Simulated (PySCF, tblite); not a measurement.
**C5H13BOSi: geometry, infrared bands and NMR shifts**

What infrared bands and NMR shifts should C5H13BOSi (`CC(C)B[C@H]1CO[SiH2]1`) show?

Programs: tblite 0.8.0 and PySCF 2.14.0, with density-fitted response routines of our own. Each step states its level of theory. These are calculated values for one molecule in the gas phase, unless marked as measured. Atoms are numbered from 0 throughout.

## (1) Starting geometry

21 atoms, charge 0, multiplicity 1; geometry from: force field or distance geometry start.

Bonds of the start (Å): C0–C1 1.49, C1–C2 1.52, C1–B3 1.59, B3–C4 1.60, C4–C5 1.50, C5–O6 1.39, O6–Si7 1.73, Si7–C4 1.86, C0–H8 1.12, C0–H9 1.11, C0–H10 1.11, C1–H11 1.13, C2–H12 1.12, C2–H13 1.12, C2–H14 1.11, B3–H15 1.16, C4–H16 1.10, C5–H17 1.12, C5–H18 1.10, Si7–H19 1.46, Si7–H20 1.46.

## (2) Optimising the geometry with GFN2-xTB

The job: settings as JSON, then the geometry in Å.

```
{"job": {"kind": "relax", "xc": "GFN2-xTB", "basis": "xTB"}, "charge": 0, "multiplicity": 1}
C     -2.580000    -0.838900    -0.505100
C     -1.452400    -0.374900     0.344100
C     -1.468500     1.135600     0.485800
B     -0.020500    -0.715900    -0.266000
C      1.207500    -0.052200     0.514600
C      2.502100    -0.798700     0.429900
O      2.580600    -0.503900    -0.925000
Si     2.228100     1.131900    -0.491500
H     -3.497700    -0.313200    -0.127400
H     -2.497100    -0.510100    -1.565700
H     -2.765200    -1.933600    -0.444200
H     -1.582300    -0.852700     1.357400
H     -2.199400     1.359200     1.303300
H     -1.797200     1.537300    -0.501300
H     -0.453400     1.523400     0.698900
H      0.191800    -1.642600    -0.934100
H      0.980700     0.254000     1.550600
H      3.295400    -0.220100     0.969800
H      2.476300    -1.861000     0.707600
H      3.315200     1.790100     0.218000
H      1.526900     1.903200    -1.510900
```

Launch:

```
> OMP_NUM_THREADS=1 python probes_run.py task.json out
```

The driver reads the jobs from task.json and runs them one after another.

The program printed:

```text
step      E/eV     max force
  0    -661.22496    3.824
  1    -661.76349    2.131
  2    -662.08530    1.329
  3    -662.29108    0.974
  4    -662.39546    0.832
  5    -662.49476    0.683
  6    -662.57274    0.806
  7    -662.65493    0.689
  8    -662.72530    0.690
  9    -662.76962    0.557
 10    -662.80685    0.533
 11    -662.85249    0.593
 12    -662.90547    0.660
 13    -662.96413    0.682
 14    -663.02612    0.597
 15    -663.08150    0.477
 16    -663.11876    0.432
 17    -663.14481    0.414
 18    -663.16543    0.424
 19    -663.18059    0.287
 20    -663.19095    0.414
 21    -663.20342    0.283
 22    -663.21295    0.190
 23    -663.22191    0.204
 24    -663.22820    0.226
 25    -663.23363    0.173
 26    -663.23723    0.132
 27    -663.24028    0.146
 28    -663.24358    0.130
 29    -663.24658    0.130
 30    -663.24868    0.103
 31    -663.25029    0.081
 32    -663.25188    0.100
 33    -663.25372    0.113
 34    -663.25568    0.135
 35    -663.25767    0.100
 36    -663.25976    0.101
 37    -663.26237    0.107
 38    -663.26504    0.100
 39    -663.26767    0.096
 40    -663.27019    0.104
 41    -663.27308    0.118
 42    -663.27607    0.152
 43    -663.27862    0.155
 44    -663.28054    0.124
 45    -663.28234    0.103
 46    -663.28391    0.103
 47    -663.28520    0.090
 48    -663.28601    0.063
 49    -663.28673    0.068
 50    -663.28753    0.074
 51    -663.28840    0.084
 52    -663.28910    0.055
 53    -663.28961    0.051
 54    -663.29006    0.054
 55    -663.29054    0.082
 56    -663.29106    0.081
 57    -663.29152    0.038
 58    -663.29185    0.040
 59    -663.29216    0.043
 60    -663.29248    0.049
 61    -663.29281    0.045
 62    -663.29307    0.033
 63    -663.29326    0.033
 64    -663.29342    0.037
 65    -663.29359    0.031
 66    -663.29377    0.035
 67    -663.29391    0.024
 68    -663.29403    0.025
 69    -663.29416    0.027
 70    -663.29435    0.039
 71    -663.29463    0.050
 72    -663.29500    0.052
 73    -663.29539    0.054
 74    -663.29577    0.056
 75    -663.29613    0.046
 76    -663.29649    0.043
 77    -663.29681    0.042
 78    -663.29708    0.049
 79    -663.29734    0.053
 80    -663.29766    0.049
 81    -663.29808    0.072
 82    -663.29853    0.069
 83    -663.29889    0.034
 84    -663.29916    0.033
 85    -663.29941    0.041
 86    -663.29970    0.056
 87    -663.29996    0.046
 88    -663.30012    0.026
 89    -663.30022    0.022
 90    -663.30032    0.026
 91    -663.30042    0.022
 92    -663.30051    0.018
 93    -663.30058    0.018
 94    -663.30064    0.016
 95    -663.30071    0.023
 96    -663.30080    0.024
 97    -663.30090    0.022
 98    -663.30099    0.021
 99    -663.30107    0.018
100    -663.30116    0.023
101    -663.30127    0.025
102    -663.30138    0.023
103    -663.30150    0.019
104    -663.30160    0.020
105    -663.30171    0.025
106    -663.30182    0.026
107    -663.30192    0.022
108    -663.30202    0.021
109    -663.30215    0.028
110    -663.30233    0.031
111    -663.30259    0.035
112    -663.30286    0.032
113    -663.30312    0.033
114    -663.30337    0.036
115    -663.30364    0.043
116    -663.30391    0.039
117    -663.30412    0.029
118    -663.30427    0.026
119    -663.30438    0.024
120    -663.30449    0.023
121    -663.30459    0.018
122    -663.30466    0.019
123    -663.30473    0.024
124    -663.30484    0.029
125    -663.30506    0.040
126    -663.30542    0.040
127    -663.30582    0.033
128    -663.30617    0.038
129    -663.30646    0.038
130    -663.30674    0.039
131    -663.30704    0.033
132    -663.30727    0.029
133    -663.30748    0.031
134    -663.30770    0.038
135    -663.30808    0.055
136    -663.30857    0.060
137    -663.30911    0.050
138    -663.30959    0.051
139    -663.31013    0.057
140    -663.31085    0.073
141    -663.31201    0.090
142    -663.31156    0.154
143    -663.31449    0.083
144    -663.31568    0.075
145    -663.31678    0.159
146    -663.31887    0.082
147    -663.31975    0.065
148    -663.32078    0.099
149    -663.32121    0.089
150    -663.32175    0.059
151    -663.32213    0.053
152    -663.32265    0.074
153    -663.32305    0.044
154    -663.32337    0.046
155    -663.32364    0.036
156    -663.32404    0.030
157    -663.32428    0.027
158    -663.32445    0.026
159    -663.32462    0.024
160    -663.32474    0.030
161    -663.32483    0.028
162    -663.32492    0.025
163    -663.32501    0.018
164    -663.32508    0.016
165    -663.32517    0.016
166    -663.32523    0.016
167    -663.32528    0.016
168    -663.32532    0.016
169    -663.32538    0.017
170    -663.32543    0.016
171    -663.32548    0.015
172    -663.32552    0.012
173    -663.32554    0.011
174    -663.32557    0.010
```

The steps of the relaxation: (not every step is listed)

| step | energy from step 0 (eV) | largest force (eV/Å) |
| --- | --- | --- |
| 0 | 0.0000 | 3.8236 |
| 1 | -0.5385 | 2.1314 |
| 2 | -0.8603 | 1.3293 |
| 3 | -1.0661 | 0.9744 |
| 4 | -1.1705 | 0.8323 |
| 5 | -1.2698 | 0.6830 |
| 6 | -1.3478 | 0.8062 |
| 7 | -1.4300 | 0.6888 |
| 8 | -1.5003 | 0.6904 |
| 24 | -2.0032 | 0.2261 |
| 40 | -2.0452 | 0.1045 |
| 56 | -2.0661 | 0.0808 |
| 72 | -2.0700 | 0.0522 |
| 88 | -2.0752 | 0.0263 |
| 104 | -2.0766 | 0.0202 |
| 120 | -2.0795 | 0.0235 |
| 136 | -2.0836 | 0.0598 |
| 152 | -2.0977 | 0.0738 |
| 168 | -2.1004 | 0.0160 |
| 169 | -2.1004 | 0.0173 |
| 170 | -2.1005 | 0.0158 |
| 171 | -2.1005 | 0.0153 |
| 172 | -2.1006 | 0.0121 |
| 173 | -2.1006 | 0.0110 |
| 174 | -2.1006 | 0.0097 |

Close pairs (by a distance rule), those that changed most:

| bond | before (Å) | after (Å) | change (Å) |
| --- | --- | --- | --- |
| O6–Si7 | 1.729 | 1.646 | -0.082 |
| C4–Si7 | 1.859 | 1.939 | +0.080 |
| B3–C4 | 1.599 | 1.533 | -0.067 |
| C0–C1 | 1.486 | 1.538 | +0.052 |
| C5–O6 | 1.389 | 1.439 | +0.050 |
| C0–H8 | 1.123 | 1.089 | -0.034 |
| C4–C5 | 1.497 | 1.530 | +0.033 |
| C2–H12 | 1.119 | 1.089 | -0.030 |

The final coordinates are the input of the step that follows.

## (3) Infrared spectrum with GFN2-xTB

The job: settings as JSON, then the geometry in Å.

```
{"job": {"kind": "ir", "xc": "GFN2-xTB", "basis": "xTB"}, "charge": 0, "multiplicity": 1}
C     -2.263480    -0.443997    -0.793196
C     -1.462533    -0.340965     0.515366
C     -1.496032     1.106873     1.010595
B     -0.012606    -0.968350     0.329070
C      1.262054    -0.158024     0.589920
C      2.642840    -0.789847     0.402388
O      3.115426    -0.075117    -0.753790
Si     1.767503     0.838487    -0.994815
H     -3.282023    -0.085597    -0.650919
H     -1.794891     0.159236    -1.568717
H     -2.307934    -1.473431    -1.139904
H     -1.996876    -0.953478     1.254792
H     -2.522770     1.459362     1.102406
H     -0.972368     1.759273     0.313220
H     -1.021506     1.194981     1.985195
H      0.064767    -2.063816    -0.088043
H      1.241157     0.520364     1.439276
H      3.334372    -0.621712     1.229303
H      2.611911    -1.854309     0.166140
H      1.981005     2.267394    -0.782638
H      1.103063     0.539614    -2.256716
```

The program printed:

```text
mode    cm-1     km/mol
  1      33.1      0.43
  2      67.6      0.40
  3     107.8      3.19
  4     130.8      1.32
  5     199.1      1.97
  6     219.4      0.23
  7     257.0      0.45
  8     299.6      2.40
  9     334.4      0.46
 10     397.8      1.64
 11     441.8      4.15
 12     457.8      3.87
 13     542.3     18.22
 14     554.1     70.87
 15     655.0    146.48
 16     665.8    116.97
 17     755.1    129.43
 18     790.0    171.34
 19     801.3     77.14
 20     864.7    184.27
 21     918.2     22.51
 22     939.5     14.74
 23     947.0     68.05
 24     958.6      4.04
 25     990.6      1.32
 26    1001.6     53.65
 27    1011.9    101.50
 28    1046.5      4.10
 29    1065.6     23.07
 30    1129.9     19.86
 31    1147.3      0.29
 32    1166.1     56.29
 33    1187.4     22.85
 34    1266.8      5.80
 35    1275.9      2.05
 36    1306.0     40.28
 37    1312.2     82.72
 38    1403.8      0.78
 39    1418.6      0.66
 40    1485.8      0.25
 41    1502.8      0.65
 42    1506.9      1.05
 43    1514.3      1.84
 44    1515.8      4.24
 45    2282.3    428.79
 46    2321.4    193.06
 47    2598.9    151.24
 48    2892.4     44.86
 49    2958.6     36.94
 50    2976.0     56.99
 51    2994.3     40.49
 52    3005.6      4.80
 53    3009.3    115.47
 54    3013.6     17.03
 55    3022.9     66.41
 56    3033.0     45.87
 57    3038.8     35.53
```

Which atoms move in the most intense modes:

| cm⁻¹ | km/mol | atoms |
| --- | --- | --- |
| 655 | 146.5 | H20 39 %, H19 33 % |
| 666 | 117.0 | Si7 22 %, C4 21 %, B3 17 %, H15 14 % |
| 755 | 129.4 | H15 35 %, B3 22 %, C4 19 % |
| 790 | 171.3 | H20 38 %, H19 36 % |
| 865 | 184.3 | O6 42 %, Si7 20 % |
| 2282 | 428.8 | H19 83 %, H20 13 % |
| 2321 | 193.1 | H20 84 %, H19 14 % |
| 2599 | 151.2 | H15 92 % |

## (4) Nuclear shieldings: PBE0/pcSseg-1

Settings changed since step 3:

```diff
@@ -1,2 +1,2 @@
-{"job": {"kind": "ir", "xc": "GFN2-xTB", "basis": "xTB"}, "charge": 0, "multiplicity": 1}
+{"job": {"kind": "nmr", "xc": "PBE0", "basis": "pcSseg-1"}, "charge": 0, "multiplicity": 1}
 C     -2.263480    -0.443997    -0.793196
```

Method: GIAO PBE0/pcSseg-1 NMR shielding, non-relativistic, gas phase.

The program printed:

```text
coarse grid: 17288 points
cycle   1  E = -587.2020106947  dE =  8.531e-01  |g| = 7.918e-01  |ddm| = 3.958e+00
cycle   2  E = -587.0387508822  dE =  1.633e-01  |g| = 1.217e+00  |ddm| = 2.068e+00
cycle   3  E = -587.3318612559  dE = -2.931e-01  |g| = 1.383e-01  |ddm| = 1.463e+00
cycle   4  E = -587.3354067368  dE = -3.545e-03  |g| = 4.894e-02  |ddm| = 1.628e-01
cycle   5  E = -587.3359897913  dE = -5.831e-04  |g| = 8.188e-03  |ddm| = 5.098e-02
cycle   6  E = -587.3360037748  dE = -1.398e-05  |g| = 2.701e-03  |ddm| = 9.469e-03
cycle   7  E = -587.3360055757  dE = -1.801e-06  |g| = 3.819e-04  |ddm| = 2.491e-03
final grid: 160224 points
cycle   8  E = -587.3929949225  dE = -4.890e-05  |g| = 1.190e-02  |ddm| = 3.578e-02
cycle   9  E = -587.3929661232  dE =  2.880e-05  |g| = 1.705e-02  |ddm| = 2.260e-02
cycle  10  E = -587.3930255433  dE = -5.942e-05  |g| = 1.810e-03  |ddm| = 1.393e-02
cycle  11  E = -587.3930262034  dE = -6.602e-07  |g| = 2.366e-04  |ddm| = 1.778e-03
cycle  12  E = -587.3930262152  dE = -1.175e-08  |g| = 6.229e-05  |ddm| = 2.730e-04
cycle  13  E = -587.3930262160  dE = -8.145e-10  |g| = 2.341e-05  |ddm| = 7.181e-05
converged SCF energy = -587.3930262160

GIAO shielding tensors (ppm)
atom      isotropic    diamagn.    paramagn.     s11        s22        s33       span
  0 C      165.927     248.261     -82.334    148.033    163.058    186.690     38.657
  1 C      157.753     250.607     -92.855    137.911    158.857    176.490     38.580
  2 C      164.333     249.798     -85.465    153.744    157.064    182.192     28.448
  3 B       20.262     190.854    -170.592    -44.696     -3.150    108.632    153.328
  4 C      137.733     257.183    -119.450     79.475    157.792    175.932     96.457
  5 C      105.448     248.451    -143.003     76.163     90.604    149.578     73.414
  6 O      289.022     394.180    -105.158    235.591    267.540    363.935    128.344
  7 Si     342.819     878.622    -535.803    285.013    301.581    441.863    156.851
  8 H       30.543      29.933       0.610     26.432     28.461     36.736     10.304
  9 H       31.392      31.963      -0.571     27.501     30.400     36.274      8.773
 10 H       30.139      30.414      -0.275     25.932     27.424     37.062     11.130
 11 H       30.407      32.018      -1.611     25.162     29.642     36.418     11.256
 12 H       30.683      30.792      -0.108     26.127     29.009     36.913     10.786
 13 H       31.538      33.493      -1.956     28.057     30.913     35.643      7.586
 14 H       30.398      32.247      -1.849     26.080     28.729     36.386     10.306
 15 H       24.085      32.427      -8.341     18.472     26.734     27.050      8.578
 16 H       27.581      34.367      -6.786     23.379     28.641     30.723      7.343
 17 H       26.483      29.070      -2.587     23.152     25.700     30.598      7.447
 18 H       26.298      30.313      -4.014     22.879     25.407     30.610      7.731
 19 H       25.675      29.373      -3.698     22.478     24.729     29.819      7.341
 20 H       26.028      29.811      -3.783     22.959     25.566     29.558      6.599
```

It took 74 s on 1 thread of Arm Neoverse N1, shared host; peak memory 1 GiB.

Shifts follow as δ = σ(reference) − σ, with reference shieldings (ppm) from runs at the same level and on the same kind of geometry: 1H TMS 31.72, 13C TMS 186.9, 29Si TMS 349.2, 17O H2O 336.1, 11B BF3·OEt2 100.1. The references are single molecules in the gas phase, so shifts against H2O, NH3, PH3, H3PO4 or CFCl3 are not on the usual liquid scales and can be off by tens of ppm. Atoms listed in one row are averaged.

| atoms | environment | σ (ppm) | δ (ppm) | δ scaled to CDCl3 |
| --- | --- | --- | --- | --- |
| C5 | sp3 CH2 bonded to O | 105.4 | 81.5 | 77.6 |
| C4 | sp3 CH bonded to B and Si | 137.7 | 49.2 | 46.1 |
| C1 | sp3 CH bonded to B | 157.8 | 29.2 | 26.6 |
| C2 | methyl carbon | 164.3 | 22.6 | 20.1 |
| C0 | methyl carbon | 165.9 | 21.0 | 18.6 |
| H15 | hydrogen on a boron bonded to 2 C | 24.09 | 7.63 | – |
| H19 | hydrogen on a silicon bonded to C, O, in a 4-membered ring | 25.68 | 6.04 | – |
| H20 | hydrogen on a silicon bonded to C, O, in a 4-membered ring | 26.03 | 5.69 | – |
| H18 | hydrogen on an sp3 CH2 bonded to O | 26.30 | 5.42 | 5.21 |
| H17 | hydrogen on an sp3 CH2 bonded to O | 26.48 | 5.23 | 5.04 |
| H16 | hydrogen on an sp3 CH bonded to B and Si | 27.58 | 4.14 | 4.00 |
| H11 | hydrogen on an sp3 CH bonded to B | 30.41 | 1.31 | 1.34 |
| H8, H9, H10 | hydrogen on a methyl carbon | 30.69 | 1.03 | 1.07 |
| H12, H13, H14 | hydrogen on a methyl carbon | 30.87 | 0.84 | 0.90 |
| B3 | boron bonded to 2 C, H | 20.3 | 79.8 | – |
| O6 | oxygen bonded to C, Si, in a 4-membered ring | 289.0 | 47.1 | – |
| Si7 | silicon bonded to C, O, 2 H, in a 4-membered ring | 342.8 | 6.3 | – |

The scaled column applies a straight-line fit of computed shieldings to shifts measured in CDCl3 (root-mean-square error 0.16 ppm for H, 1.9 ppm for C).

Charges from the same density, by scheme (e):

| atoms | Mulliken | IAO | Hirshfeld | ESP fit |
| --- | --- | --- | --- | --- |
| C0 | -0.25 | -0.40 | -0.11 | -0.45 |
| C1 | -0.55 | -0.23 | -0.09 | 0.36 |
| C2 | -0.23 | -0.41 | -0.12 | -0.47 |
| B3 | 0.44 | 0.13 | 0.14 | -0.01 |
| C4 | -0.80 | -0.52 | -0.18 | -0.24 |
| C5 | 0.19 | -0.04 | 0.01 | 0.08 |
| O6 | -0.60 | -0.68 | -0.26 | -0.52 |
| Si7 | 0.80 | 1.04 | 0.44 | 0.83 |

Mayer bond orders: C0–C1 1.03, C1–C2 1.05, C1–B3 0.94, B3–C4 1.03, C4–C5 0.99, C5–O6 0.87, O6–Si7 1.05, Si7–C4 0.83.

Ring of atoms C4, C5, O6, Si7: NICS(0) -1.9, NICS(1) 0.6, NICS(1)zz 4.4 ppm (means of both faces).

## (5) Outcome

```
                                                              quantity                                                     value
                             strongest single infrared mode (GFN2-xTB)                                     2282 cm⁻¹, 429 km/mol
                                          zero-point energy (GFN2-xTB)                                            106.8 kcal/mol
                                13C shifts against TMS (PBE0/pcSseg-1)                          81.5, 49.2, 29.2, 22.6, 21.0 ppm
1H shifts against TMS (PBE0/pcSseg-1, means over atoms taken as alike)  7.63, 6.04, 5.69, 5.42, 5.23, 4.14, 1.31, 1.03, 0.84 ppm
                           11B shifts against BF3·OEt2 (PBE0/pcSseg-1)                                                  79.8 ppm
                                17O shifts against H2O (PBE0/pcSseg-1)                                                  47.1 ppm
                               29Si shifts against TMS (PBE0/pcSseg-1)                                                   6.3 ppm
```

Relaxing lowered the energy by 2.101 eV in 174 steps; the close pair that moved most is O6–Si7, from 1.729 to 1.646 Å. No mode is imaginary among the 57: a minimum at this level. The strongest single mode, at 2282 cm⁻¹, moves mainly H19. GFN2-xTB is a fitted tight-binding method: band positions and strengths are rough. Its intensities can rank the bands wrongly.
